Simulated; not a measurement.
**ScB2N3: what a guessed cell relaxes into**

Aim: relax a trial structure of ScB2N3 and see where it ends.

Method: DFT PBE, scalar-relativistic, plane waves, PAW.

**1. The system as given**

The structure is hexagonal, space group P6/mmm (No. 191). The conventional cell has a = 4.237 Å, b = 4.237 Å, c = 4.831 Å, α = 90.00°, β = 90.00°, γ = 120.00°. Sc (site symmetry 6/mmm) has 2 N at 2.42 Å and 6 B at 2.45 Å as nearest neighbours. Around B (site symmetry -6m2) lie 2 N at 2.42 Å and 3 B at 2.45 Å and 3 Sc at 2.45 Å. Around N (site symmetry 6/mmm) lie 2 Sc at 2.42 Å and 6 N at 2.45 Å. Around N (site symmetry -6m2) lie 2 B at 2.42 Å and 6 N at 2.45 Å.

Structure file:

```cif
data_structure
_symmetry_space_group_name_H-M 'P 1'
_symmetry_Int_Tables_number 1
_cell_length_a 4.2374
_cell_length_b 4.2374
_cell_length_c 4.8315
_cell_angle_alpha 90.000
_cell_angle_beta 90.000
_cell_angle_gamma 120.000
_cell_volume 75.13
loop_
_atom_site_label
_atom_site_type_symbol
_atom_site_fract_x
_atom_site_fract_y
_atom_site_fract_z
_atom_site_occupancy
Sc1 Sc 0.00000 0.00000 0.50000 1
B1 B 0.33333 0.66667 0.50000 1
B2 B 0.66667 0.33333 0.50000 1
N1 N 0.00000 0.00000 0.00000 1
N2 N 0.33333 0.66667 0.00000 1
N3 N 0.66667 0.33333 0.00000 1
```

The cell is invented: random cell by space group and Wyckoff sites (P6/mmm, No. 191). The dimensions are guesses.

**2. Probe: one point on a coarse mesh**

Contents of input.yaml:

```yaml
crystal:
  lattice:
    - [4.23740837, 0.0, 0.0]
    - [-2.11870418, 3.66970329, 0.0]
    - [0.0, 0.0, 4.8314515]
  atoms:
    - { symbol: Sc, position: [0.0, 0.0, 0.5] }
    - { symbol: B, position: [0.33333333, 0.66666667, 0.5] }
    - { symbol: B, position: [0.66666667, 0.33333333, 0.5] }
    - { symbol: "N", position: [0.0, 0.0, 0.0] }
    - { symbol: "N", position: [0.33333333, 0.66666667, 0.0] }
    - { symbol: "N", position: [0.66666667, 0.33333333, 0.0] }
basis:
  ecutwfc: 420
kpoints:
  mp_grid: { grid: [6, 6, 4] }
hamiltonian:
  xc: pbe
scf:
  occupations: { method: gaussian, width: 0.1 }
  lower_state_search: "off"
output:
  forces: true
  stress: true
  eigenvalues: true
```

Command:

```sh
$ dft run input.yaml --threads 1 --pin off --max-ram 2560MiB --backend cpu --events-out ev --progress --plain --runs-dir out
```

Log, shortened:

```text
[...]
SCF converged after 7 iterations
Free energy (F): -3585.396111 eV
[...]
E sigma→0 (E₀):  -3585.383591 eV
Entropy (-TS):   -0.025041 eV (-4.174 meV/atom)
Fermi energy:    6.018943 eV
[...]
--- Forces (eV/Å), atoms counted from 1 ---
  atom   1  Sc     0.00000000     0.00000000     0.00000000
  atom   2  B      0.00000000     0.00000000     0.00000000
  atom   3  B     -0.00000000    -0.00000000     0.00000000
  atom   4  N      0.00000000     0.00000000     0.00000000
  atom   5  N      0.00000000    -0.00000000     0.00000000
  atom   6  N      0.00000000     0.00000000     0.00000000
[...]
--- Stress (GPa, compression-positive) ---
      -17.794588       0.000000       0.000000
        0.000000     -17.794588       0.000000
        0.000000       0.000000     -39.115378
  P = ⅓ Tr σ = -24.9015 GPa (-249.015 kbar)
--- Band table (eV; the first three rows and the last of 21) ---
  k-point 0: bands = ["-43.5289", "-22.2095", "-22.2095", "-22.0175", "-8.8841", "-5.0828", "-5.0787", "-1.9320", "1.5077", "2.5719", "2.5719", "3.6697", "3.6697", "4.4811", "4.4811", "4.9161", "5.4489", "5.6286", "8.3488", "8.3488", "8.7312", "8.7312"]
[...]
```

Run time: 4.3 s. Hardware: 1 thread of Arm Neoverse N1, shared host; peak memory 0.34 GiB.

From the probe: pressure -24.9 GPa, largest force 0.00 eV/Å, gap on this mesh none (metal). A cheap, loose relaxation comes first.

**3. Spin check on a coarse mesh**

Edit input.yaml of step 2 so:

```diff
@@ -9,5 +9,5 @@
     - { symbol: B, position: [0.66666667, 0.33333333, 0.5] }
-    - { symbol: "N", position: [0.0, 0.0, 0.0] }
-    - { symbol: "N", position: [0.33333333, 0.66666667, 0.0] }
-    - { symbol: "N", position: [0.66666667, 0.33333333, 0.0] }
+    - { symbol: "N", position: [0.0, 0.0, 0.0], spin: 1.0 }
+    - { symbol: "N", position: [0.33333333, 0.66666667, 0.0], spin: 1.0 }
+    - { symbol: "N", position: [0.66666667, 0.33333333, 0.0], spin: 1.0 }
 basis:
@@ -25 +25,4 @@
   eigenvalues: true
+  populations: true
+magnetization:
+  spin_polarized: true
```

Command:

```sh
$ dft run input.yaml --threads 1 --pin off --max-ram 2560MiB --backend cpu --events-out ev --progress --plain --runs-dir out
```

Log, shortened:

```text
[...]
SCF converged after 19 iterations
Magnetization: 0.4709 μB (16.2354 up, 15.7646 down)
Absolute magnetization: 0.5627 μB (∫|ρ↑−ρ↓|, with the PAW one-centre terms)
Spin contamination: 0.0195 ħ² per cell (⟨S²⟩ above its minimum at these occupations)
[...]
        0.000000       0.000000     -39.994970
  P = ⅓ Tr σ = -24.8775 GPa (-248.775 kbar)
--- Band table (eV; the first three rows and the last of 42) ---
[... band rows left out ...]
[...]
--- Löwdin populations: 6 sites ---
  site symbol       q [e]    m [muB]
     0     Sc      9.9483    -0.0063
     1      B      3.1440    -0.0111
     2      B      3.1440    -0.0111
     3      N      5.3506    -0.0160
     4      N      5.1675     0.2569
     5      N      5.1675     0.2569
  spilling = 0.002441 (of n_electrons = 32.000000)
```

It took 19 s on 1 thread of Arm Neoverse N1, shared host; peak memory 0.37 GiB.

By site:

| atom | moment in the atom's sphere (μB) | Löwdin electrons |
| --- | --- | --- |
| Sc1 | 0.00 | 9.95 |
| B2 | -0.01 | 3.14 |
| B3 | -0.01 | 3.14 |
| N4 | -0.01 | 5.35 |
| N5 | 0.23 | 5.17 |
| N6 | 0.23 | 5.17 |

The same cell is solved with trial moments on N. The largest site moment that stays is 0.23 μB and the cell's total 0.47 μB. The workflow keeps spin only above 0.25 μB on a site, so the next run goes without spin, although a moment survived, so a magnetic state may lie a little lower.

**4. Rough relaxation on the coarse mesh**

Contents of input.yaml:

```yaml
crystal:
  lattice:
    - [4.23740837, 0.0, 0.0]
    - [-2.11870418, 3.66970329, 0.0]
    - [0.0, 0.0, 4.8314515]
  atoms:
    - { symbol: Sc, position: [0.0, 0.0, 0.5] }
    - { symbol: B, position: [0.33333333, 0.66666667, 0.5] }
    - { symbol: B, position: [0.66666667, 0.33333333, 0.5] }
    - { symbol: "N", position: [0.0, 0.0, 0.0] }
    - { symbol: "N", position: [0.33333333, 0.66666667, 0.0] }
    - { symbol: "N", position: [0.66666667, 0.33333333, 0.0] }
basis:
  ecutwfc: 420
kpoints:
  mp_grid: { grid: [6, 6, 4] }
hamiltonian:
  xc: pbe
scf:
  occupations: { method: gaussian, width: 0.1 }
  lower_state_search: "off"
output:
  forces: true
  stress: true
  eigenvalues: true
relax:
  adjacent_minimum: "off"
  f_tol: 0.04
  max_steps: 70
  cell: { stress_tol: 0.4 }
```

Command:

```sh
$ dft run input.yaml --threads 1 --pin off --max-ram 2560MiB --backend cpu --events-out ev --progress --plain --runs-dir out
```

Log:

```text
Warning: RAYON_NUM_THREADS=1 ignored (pool sized by the plan → 1); use --threads N
Engine: dft, aarch64-unknown-linux-gnu
Pseudopotentials: kind: paw
Pseudopotential: Sc, paw, valence charge 11, recommended cutoff 420 eV (normal), Sc.paw
Pseudopotential: B, paw, valence charge 3, recommended cutoff 420 eV (normal), B.paw
Pseudopotential: N, paw, valence charge 5, recommended cutoff 420 eV (normal), N.paw
Functional definition: PBE
  parameter kappa = 0.804
  parameter beta = 0.06672455060314922
  exchange = pbe_x(kappa = kappa, mu = beta*pi^2/3)
  correlation = pbe_c(beta = beta)
Crystal: 6 atoms, lattice volume = 75.129 Å³
Basis set: ecut = 420 eV, 1487 PW (Γ), exchange–correlation on 60×60×72 points (8 copies of the dense FFT grid, shifted against one another)
Bands: 22, of which v1, the nominal top of the filled ones, is band 16 counted from 1 (15 counted from 0)
Symmetry: 24 space group operations
Space group: P6/mmm (ITA 191), of the structure as read, at distance tolerance 4.2e-5 Å
k-points: 21 of 144
Non-local potential: Sc, projectors of the file, l = 0: 3, l = 1: 2, l = 2: 3, l = 3: 1
Non-local potential: B, projectors of the file, l = 0: 2, l = 1: 2, l = 2: 1
Non-local potential: N, projectors of the file, l = 0: 2, l = 1: 2, l = 2: 1
PAW form: soft (Blöchl's): semilocal exchange-correlation on the pseudo side does not see the compensation charge
PAW one-centre angular grid: Sc, 590 points (default); XC on 64 Gauss nodes
PAW one-centre angular grid: B, 110 points (default); XC on 64 Gauss nodes
PAW one-centre angular grid: N, 110 points (default); XC on 64 Gauss nodes
Initial density: superposition of atomic densities (neutral atoms: chi_scale 0, normalization atom), corrected by the library's trained network
Initial wavefunctions: pseudopotential atomic-orbital guess
Functional: x = pbe(κ = 0.804, μ = 0.2195149727645171), c = pbe(β = 0.06672455060314922)
SCF iter   1: F=—  HF=-3585.420973 eV  |F-HF|=—  |Δ(HF+E_count)|=         —  Δρ=1.38e-2  dr2=1.72e-1  ethr=1.77e-3  ⟨swp⟩=4.4  Hψ=1744  notcnv=0
preconditioner: auto → Kerker (q_TF=auto, 2.367 Å⁻¹)  [metal: Δε(μ)=0.058 eV  Ē_g=6.762 eV  σ=0.100 eV  W_gap=0.31  n_scr=20 (ndim 8)  ℏωp=21.0 eV  f_vac=0.000  D(μ)=4.49/eV (n_scr^D=52)]
SCF iter   2: F=—  HF=-3585.400773 eV  |F-HF|=—  |Δ(HF+E_count)|=   2.02e-2  Δρ=5.67e-3  dr2=3.36e-2  ethr=5.37e-4  ⟨swp⟩=1.3  Hψ=639  notcnv=0  defer=6
SCF iter   3: F=—  HF=-3585.396060 eV  |F-HF|=—  |Δ(HF+E_count)|=   4.71e-3  Δρ=1.12e-3  dr2=5.97e-4  ethr=1.05e-4  ⟨swp⟩=2.0  Hψ=552  notcnv=0  defer=6
SCF iter   4: F=—  HF=-3585.396066 eV  |F-HF|=—  |Δ(HF+E_count)|=   5.59e-6  Δρ=2.92e-4  dr2=1.39e-4  ethr=1.87e-6  ⟨swp⟩=2.7  Hψ=769  notcnv=0  defer=6
SCF iter   5: F=—  HF=-3585.396055 eV  |F-HF|=—  |Δ(HF+E_count)|=   1.11e-5  Δρ=6.17e-5  dr2=3.21e-6  ethr=4.35e-7  ⟨swp⟩=2.2  Hψ=549  notcnv=0  defer=6
SCF iter   6: F=—  HF=-3585.396111 eV  |F-HF|=—  |Δ(HF+E_count)|=   5.69e-5  Δρ=1.93e-5  dr2=4.06e-7  ethr=1.00e-8  ⟨swp⟩=2.0  Hψ=721  notcnv=0  defer=12
SCF iter   7: F=-3585.396111 eV  HF=-3585.396111 eV  |F-HF|=1.59e-9  |Δ(HF+E_count)|=   6.91e-8  Δρ=3.28e-6  dr2=9.07e-9  ethr=3.13e-10  ⟨swp⟩=7.1  Hψ=1621  notcnv=0
SCF 1 converged in 7 iterations: F = -3585.396111 eV  dr2 = 9.07e-9
relax step   1: F+E_penalty+E_count = -3585.39611145 eV  Δ(F+E_penalty+E_count) = +0.000e0 eV  max|allowed force component| = 4.664e-17 eV/Å  Δτ_max = 0.0000 Å  P = -24.902 GPa  Ω = 75.129 Å³  (7 SCF iters, dr2 threshold 1.00e-7 eV, accepted)
Crystal: 6 atoms, lattice volume = 68.502 Å³
Basis set: ecut = 420 eV, 1305 PW (Γ), exchange–correlation on 60×60×72 points (8 copies of the dense FFT grid, shifted against one another)
Initial density: handed on by an earlier stage of this run
Initial wavefunctions: those handed on with the density
SCF iter   1: F=—  HF=-3586.685913 eV  |F-HF|=—  |Δ(HF+E_count)|=         —  Δρ=2.53e-2  dr2=1.02e0  ethr=3.10e-3  ⟨swp⟩=6.6  Hψ=2154  notcnv=0
preconditioner: auto → Kerker (q_TF=auto, 2.403 Å⁻¹)  [metal: Δε(μ)=0.090 eV  Ē_g=7.049 eV  σ=0.100 eV  W_gap=0.47  n_scr=20 (ndim 8)  ℏωp=22.0 eV  f_vac=0.000  D(μ)=4.43/eV (n_scr^D=52)]
SCF iter   2: F=—  HF=-3586.612171 eV  |F-HF|=—  |Δ(HF+E_count)|=   7.37e-2  Δρ=1.24e-2  dr2=2.80e-1  ethr=3.10e-3  ⟨swp⟩=1.0  Hψ=630  notcnv=0  defer=1
SCF iter   3: F=—  HF=-3586.577578 eV  |F-HF|=—  |Δ(HF+E_count)|=   3.46e-2  Δρ=2.53e-3  dr2=1.46e-2  ethr=8.75e-4  ⟨swp⟩=2.1  Hψ=556  notcnv=0  defer=6
SCF iter   4: F=—  HF=-3586.575024 eV  |F-HF|=—  |Δ(HF+E_count)|=   2.55e-3  Δρ=4.45e-4  dr2=8.50e-5  ethr=4.56e-5  ⟨swp⟩=2.0  Hψ=540  notcnv=0  defer=7
SCF iter   5: F=—  HF=-3586.575086 eV  |F-HF|=—  |Δ(HF+E_count)|=   6.15e-5  Δρ=1.30e-4  dr2=7.53e-6  ethr=2.65e-7  ⟨swp⟩=2.3  Hψ=715  notcnv=0  defer=17
SCF iter   6: F=-3586.575089 eV  HF=-3586.575089 eV  |F-HF|=5.20e-8  |Δ(HF+E_count)|=   3.14e-6  Δρ=2.00e-5  dr2=2.42e-7  ethr=1.87e-9  ⟨swp⟩=5.9  Hψ=2200  notcnv=0
the search or the solves at the SCF's close seem to have found levels that the self-consistency loop had missed (the run counts 1). By its estimate they hold under 1e-12 electrons; where the run keeps them, the occupations were computed again with them
SCF 2 converged in 6 iterations: F = -3586.575089 eV  dr2 = 2.42e-7
relax step   2: F+E_penalty+E_count = -3586.57508879 eV  Δ(F+E_penalty+E_count) = -1.179e0 eV  max|allowed force component| = 4.009e-17 eV/Å  Δτ_max = 0.0000 Å  P = -21.040 GPa  Ω = 68.502 Å³  energy of the carried Pulay correction = +1.668e-2 eV  (6 SCF iters, dr2 threshold 6.00e-7 eV, accepted)
Crystal: 6 atoms, lattice volume = 63.580 Å³
Basis set: ecut = 420 eV, 1203 PW (Γ), exchange–correlation on 60×60×72 points (8 copies of the dense FFT grid, shifted against one another)
iter 1 solved again at ethr=1.56e-3 eV; its pass at ethr=3.10e-3 eV (dr2=4.98e-1 eV) is discarded
SCF iter   1: F=—  HF=-3587.513631 eV  |F-HF|=—  |Δ(HF+E_count)|=         —  Δρ=2.04e-2  dr2=4.99e-1  ethr=1.56e-3  ⟨swp⟩=1.0  Hψ=2725  notcnv=0
preconditioner: auto → Kerker (q_TF=auto, 2.433 Å⁻¹)  [metal: Δε(μ)=0.032 eV  Ē_g=7.383 eV  σ=0.100 eV  W_gap=0.18  n_scr=20 (ndim 8)  ℏωp=22.8 eV  f_vac=0.000  D(μ)=3.35/eV (n_scr^D=28)]
SCF iter   2: F=—  HF=-3587.466278 eV  |F-HF|=—  |Δ(HF+E_count)|=   4.74e-2  Δρ=1.05e-2  dr2=1.48e-1  ethr=1.56e-3  ⟨swp⟩=1.8  Hψ=493  notcnv=0
SCF iter   3: F=—  HF=-3587.443014 eV  |F-HF|=—  |Δ(HF+E_count)|=   2.33e-2  Δρ=1.71e-3  dr2=2.99e-3  ethr=4.64e-4  ⟨swp⟩=2.0  Hψ=662  notcnv=0  defer=1
SCF iter   4: F=—  HF=-3587.442214 eV  |F-HF|=—  |Δ(HF+E_count)|=   8.00e-4  Δρ=3.45e-4  dr2=5.37e-5  ethr=9.35e-6  ⟨swp⟩=2.1  Hψ=806  notcnv=0  defer=2
SCF iter   5: F=—  HF=-3587.442245 eV  |F-HF|=—  |Δ(HF+E_count)|=   3.09e-5  Δρ=8.33e-5  dr2=3.20e-6  ethr=1.68e-7  ⟨swp⟩=2.6  Hψ=692  notcnv=0  defer=2
SCF iter   6: F=-3587.442247 eV  HF=-3587.442247 eV  |F-HF|=1.48e-8  |Δ(HF+E_count)|=   1.85e-6  Δρ=1.54e-5  dr2=1.25e-7  ethr=1.87e-9  ⟨swp⟩=6.2  Hψ=2007  notcnv=0
SCF 3 converged in 6 iterations: F = -3587.442247 eV  dr2 = 1.25e-7
relax step   3: F+E_penalty+E_count = -3587.44224684 eV  Δ(F+E_penalty+E_count) = -8.672e-1 eV  max|allowed force component| = 7.401e-17 eV/Å  Δτ_max = 0.0000 Å  P = -16.018 GPa  Ω = 63.580 Å³  energy of the carried Pulay correction = +3.048e-2 eV  (6 SCF iters, dr2 threshold 6.00e-7 eV, accepted)
[... 11 lines left out ...]
relax step   4: F+E_penalty+E_count = -3588.00948010 eV  Δ(F+E_penalty+E_count) = -5.672e-1 eV  max|allowed force component| = 3.701e-17 eV/Å  Δτ_max = 0.0000 Å  P = -7.502 GPa  Ω = 59.101 Å³  energy of the carried Pulay correction = +4.399e-2 eV  (6 SCF iters, dr2 threshold 6.00e-7 eV, accepted)
[... 11 lines left out ...]
relax step   5: F+E_penalty+E_count = -3588.10670074 eV  Δ(F+E_penalty+E_count) = -9.722e-2 eV  max|allowed force component| = 1.079e-16 eV/Å  Δτ_max = 0.0000 Å  P = +0.683 GPa  Ω = 56.358 Å³  energy of the carried Pulay correction = +5.256e-2 eV  (6 SCF iters, dr2 threshold 6.00e-7 eV, accepted)
[... 12 lines left out ...]
relax step   6: F+E_penalty+E_count = -3588.10938180 eV  Δ(F+E_penalty+E_count) = -2.681e-3 eV  max|allowed force component| = 1.303e-16 eV/Å  Δτ_max = 0.0000 Å  P = +0.122 GPa  Ω = 56.410 Å³  energy of the carried Pulay correction = +5.222e-2 eV  (6 SCF iters, dr2 threshold 6.00e-7 eV, accepted)
[... 12 lines left out ...]
relax step   7: F+E_penalty+E_count = -3588.09313875 eV  Δ(F+E_penalty+E_count) = +1.624e-2 eV  max|allowed force component| = 1.303e-16 eV/Å  Δτ_max = 0.0000 Å  P = -0.298 GPa  Ω = 56.410 Å³  stress off target by 4.88e-1 GPa  SCF on the basis re-selected at this cell (its energy is not comparable with the rows above)  (6 SCF iters)
[... 13 lines left out ...]
relax step   8: F+E_penalty+E_count = -3588.09358463 eV  Δ(F+E_penalty+E_count) = -4.459e-4 eV  max|allowed force component| = 9.329e-17 eV/Å  Δτ_max = 0.0000 Å  P = +0.008 GPa  Ω = 56.312 Å³  energy of the carried Pulay correction = +3.462e-4 eV  (6 SCF iters, dr2 threshold 5.95e-7 eV, accepted)
iter 1 solved again at ethr=5.13e-8 eV; its pass at ethr=3.10e-3 eV (dr2=1.64e-5 eV) is discarded
SCF iter   1: F=—  HF=-3588.093656 eV  |F-HF|=—  |Δ(HF+E_count)|=         —  Δρ=1.51e-5  dr2=4.28e-8  ethr=5.13e-8  ⟨swp⟩=3.0  Hψ=2995  notcnv=0
preconditioner: auto → Kerker (q_TF=auto, 2.483 Å⁻¹)  [metal: Δε(μ)=0.087 eV  Ē_g=12.185 eV  σ=0.100 eV  W_gap=0.40  n_scr=20 (ndim 8)  ℏωp=27.1 eV  f_vac=0.000  D(μ)=1.81/eV (n_scr^D=20)]
SCF iter   2: F=—  HF=-3588.093302 eV  |F-HF|=—  |Δ(HF+E_count)|=   3.54e-4  Δρ=7.79e-6  dr2=1.15e-8  ethr=1.34e-10  ⟨swp⟩=3.0  Hψ=1033  notcnv=0
SCF iter   3: F=—  HF=-3588.093302 eV  |F-HF|=—  |Δ(HF+E_count)|=   4.74e-9  Δρ=5.07e-6  dr2=4.05e-9  ethr=3.59e-11  ⟨swp⟩=1.0  Hψ=462  notcnv=0
iter 4 did not close the SCF: its close was put off for the readings that it lacked (scf_convergence_deferred on its scf_iter line)
SCF iter   4: F=-3588.093302 eV  HF=-3588.093302 eV  |F-HF|=8.00e-11  |Δ(HF+E_count)|=   4.74e-9  Δρ=6.40e-7  dr2=5.22e-11  ethr=1.26e-11  ⟨swp⟩=2.1  Hψ=689  notcnv=0
iter 5 did not close the SCF: its close was put off for the readings that it lacked (scf_convergence_deferred on its scf_iter line)
SCF iter   5: F=-3588.093302 eV  HF=-3588.093302 eV  |F-HF|=9.09e-13  |Δ(HF+E_count)|=  8.91e-11  Δρ=9.46e-8  dr2=1.86e-12  ethr=1.00e-12  ⟨swp⟩=1.0  Hψ=462  notcnv=0
SCF iter   6: F=-3588.093302 eV  HF=-3588.093302 eV  |F-HF|=0.00e0  |Δ(HF+E_count)|=  9.09e-13  Δρ=3.84e-8  dr2=4.57e-13  ethr=1.00e-12  ⟨swp⟩=1.0  Hψ=1008  notcnv=0
SCF 9 converged in 6 iterations: F = -3588.093302 eV  dr2 = 4.57e-13
relax step   9: F+E_penalty+E_count = -3588.09330202 eV  Δ(F+E_penalty+E_count) = +2.826e-4 eV  max|allowed force component| = 7.170e-17 eV/Å  Δτ_max = 0.0000 Å  P = +0.002 GPa  Ω = 56.312 Å³  stress off target by 3.27e-3 GPa  SCF on the basis re-selected at this cell (its energy is not comparable with the rows above)  (6 SCF iters)
basis re-selected at this cell: Δ(F+E_penalty+E_count) = +2.826e-4 eV, ΔP = -0.006 GPa vs the last step (what re-selecting the basis moved, of the pressure what is left beyond the Pulay correction that the steps carried, after the strain that the cell walked since its last selection, with what the two solves' SCF thresholds leave and, on support functions, any second-order correction that the steps lacked; it is no measure of the basis error at this ecutwfc). This SCF's stress stands 3.27e-3 GPa from its target on what of the cell is left free (relax.cell.stress_tol is 4.00e-1 GPa) and its largest allowed force component is 7.17e-17 eV/Å (relax.f_tol is 4.00e-2 eV/Å): within both
SCF converged after 6 iterations
Free energy (F): -3588.093302 eV
Harris-Foulkes:  -3588.093302 eV  (|F-HF|=0.00e0)
Internal energy: -3588.084228 eV  (E = F + TS)
E sigma→0 (E₀):  -3588.088765 eV
Entropy (-TS):   -0.009074 eV (-1.512 meV/atom)
Fermi energy:    9.440097 eV
--- Per-component energies (eV) ---
  E_band       = -99.204728
  E_kinetic    = 716.314024
  E_local      = -1241.108236  (includes V_loc(G=0)·N_el)
  E_nonlocal   = 248.506635
  E_hartree    = 386.870192
  E_xc         = -340.909518
  E_vxc        = -424.196285  (∫ρ·V_xc dr)
  E_paw        = -1489.070930  (= ΣΔE_a)
  E_vpaw       = -172.461490  (= ΣTr[D̂ρ^β])
  E_aug_tail   = 0.000243  (compensation charges beyond the density's cutoff)
  E_ewald      = -1868.686639
  E_smearing   = -0.009074  (= −TS)
  E_closure    = -0.000000  (closes the sum)
  Σ components = -3588.093302   (vs F -3588.093302, Δ=0.00e0)
--- Forces (eV/Å), atoms counted from 1 ---
  atom   1  Sc    -0.00000000     0.00000000     0.00000000
  atom   2  B      0.00000000    -0.00000000     0.00000000
  atom   3  B     -0.00000000     0.00000000     0.00000000
  atom   4  N      0.00000000     0.00000000     0.00000000
  atom   5  N      0.00000000    -0.00000000     0.00000000
  atom   6  N      0.00000000     0.00000000     0.00000000
  max |Σ_I F_I| component: 6.94e-17 eV/Å
--- Stress (GPa, compression-positive) ---
        0.003269       0.000000       0.000000
        0.000000       0.003269       0.000000
        0.000000       0.000000       0.000036
  P = ⅓ Tr σ = 0.0022 GPa (0.022 kbar)
--- Band table (eV; the first three rows and the last of 21) ---
  k-point 0: bands = ["-38.6279", "-17.4621", "-17.4621", "-17.3360", "-7.2182", "-2.3053", "-2.3023", "2.5942", "3.3335", "4.6799", "4.6799", "6.1594", "6.1594", "6.5935", "8.5359", "8.5359", "9.3555", "10.9404", "12.4394", "12.4394", "12.6319", "12.6319"]
  k-point 1: bands = ["-38.6267", "-17.4590", "-17.4590", "-17.4013", "-6.9337", "-2.2744", "-1.8913", "0.3575", "5.0959", "5.0959", "5.9466", "5.9466", "6.0286", "6.0489", "7.7501", "7.7501", "8.1938", "12.1524", "12.1524", "12.3727", "13.5176", "13.5176"]
  k-point 2: bands = ["-38.6255", "-17.4650", "-17.4559", "-17.4559", "-6.6187", "-2.2424", "-1.3725", "-0.7082", "5.6033", "5.7514", "5.7514", "5.9117", "6.1464", "6.1464", "6.3698", "6.3698", "10.1143", "12.2920", "12.3266", "12.3266", "13.3759", "13.3759"]
  k-point 20: bands = ["-38.6212", "-17.5132", "-17.5132", "-17.4442", "-4.5064", "-4.5064", "-3.2005", "1.8356", "1.8356", "5.4227", "6.1849", "6.1849", "6.4781", "6.5289", "10.2415", "10.2415", "10.9224", "10.9224", "11.1329", "11.2366", "11.2366", "12.9204"]
--- Relaxed structure (7 steps of the walk, 7 accepted, 2 SCFs on fresh bases) ---
  F+E_penalty+E_count = -3588.09330202 eV   max|allowed force component| = 7.170e-17 eV/Å   (the final SCF, on the basis selected at the relaxed cell)
  cell:  # Å, volume = 56.3119 Å³
    - [4.025594088121323, -2.7424519761249896e-9, 0.0]
    - [-2.0127970416856282, 3.486266747008744, 0.0]
    - [0.0, 0.0, 4.012449799874759]
  atoms:
    - { symbol: Sc, position: [9.686860324331405e-36, -1.4578304960545996e-36, 0.49999999999999994] }
    - { symbol: B, position: [0.3333333333333334, 0.6666666666666665, 0.49999999999999994] }
    - { symbol: B, position: [0.6666666666666666, 0.33333333333333326, 0.49999999999999994] }
    - { symbol: N, position: [-4.216703273669229e-35, 1.603613550725137e-35, 0.0] }
    - { symbol: N, position: [0.3333333333333334, 0.6666666666666665, 0.0] }
    - { symbol: N, position: [0.6666666666666666, 0.33333333333333326, 0.0] }
```

Run time: 39 s. Hardware: 1 thread of Arm Neoverse N1, shared host; peak memory 0.35 GiB.

Relaxation path:

| step | E - E(step 1) (eV/cell) | largest force component (eV/Å) | pressure (GPa) | volume (Å³) |
| --- | --- | --- | --- | --- |
| 1 | 0.0000 | 0.0000 | -24.90 | 75.13 |
| 2 | -1.1790 | 0.0000 | -21.04 | 68.50 |
| 3 | -2.0461 | 0.0000 | -16.02 | 63.58 |
| 4 | -2.6134 | 0.0000 | -7.50 | 59.10 |
| 5 | -2.7106 | 0.0000 | 0.68 | 56.36 |
| 6 | -2.7133 | 0.0000 | 0.12 | 56.41 |
| 7 | -2.6970 | 0.0000 | -0.30 | 56.41 |
| 8 | -2.6975 | 0.0000 | 0.01 | 56.31 |
| 9 | -2.6972 | 0.0000 | 0.00 | 56.31 |

Step 1 is the start. Steps 7, 9 each repeat the geometry before them on a plane-wave basis chosen anew, so the energy can jump there without any move.

|  | before | after | change |
| --- | --- | --- | --- |
| a (Å) | 4.237 | 4.026 | -5.0 % |
| b (Å) | 4.237 | 4.026 | -5.0 % |
| c (Å) | 4.831 | 4.012 | -17.0 % |
| volume (Å³/atom) | 12.52 | 9.39 | -25.0 % |
| shortest distance (Å) | 2.416 | 2.006 | -17.0 % |
| space group (0.01 Å) | P6/mmm | P6/mmm | same |

Forces and stress were held to the start's 24 operations: a distortion of lower symmetry was not tested.

(Continued in part 2 of 3.)
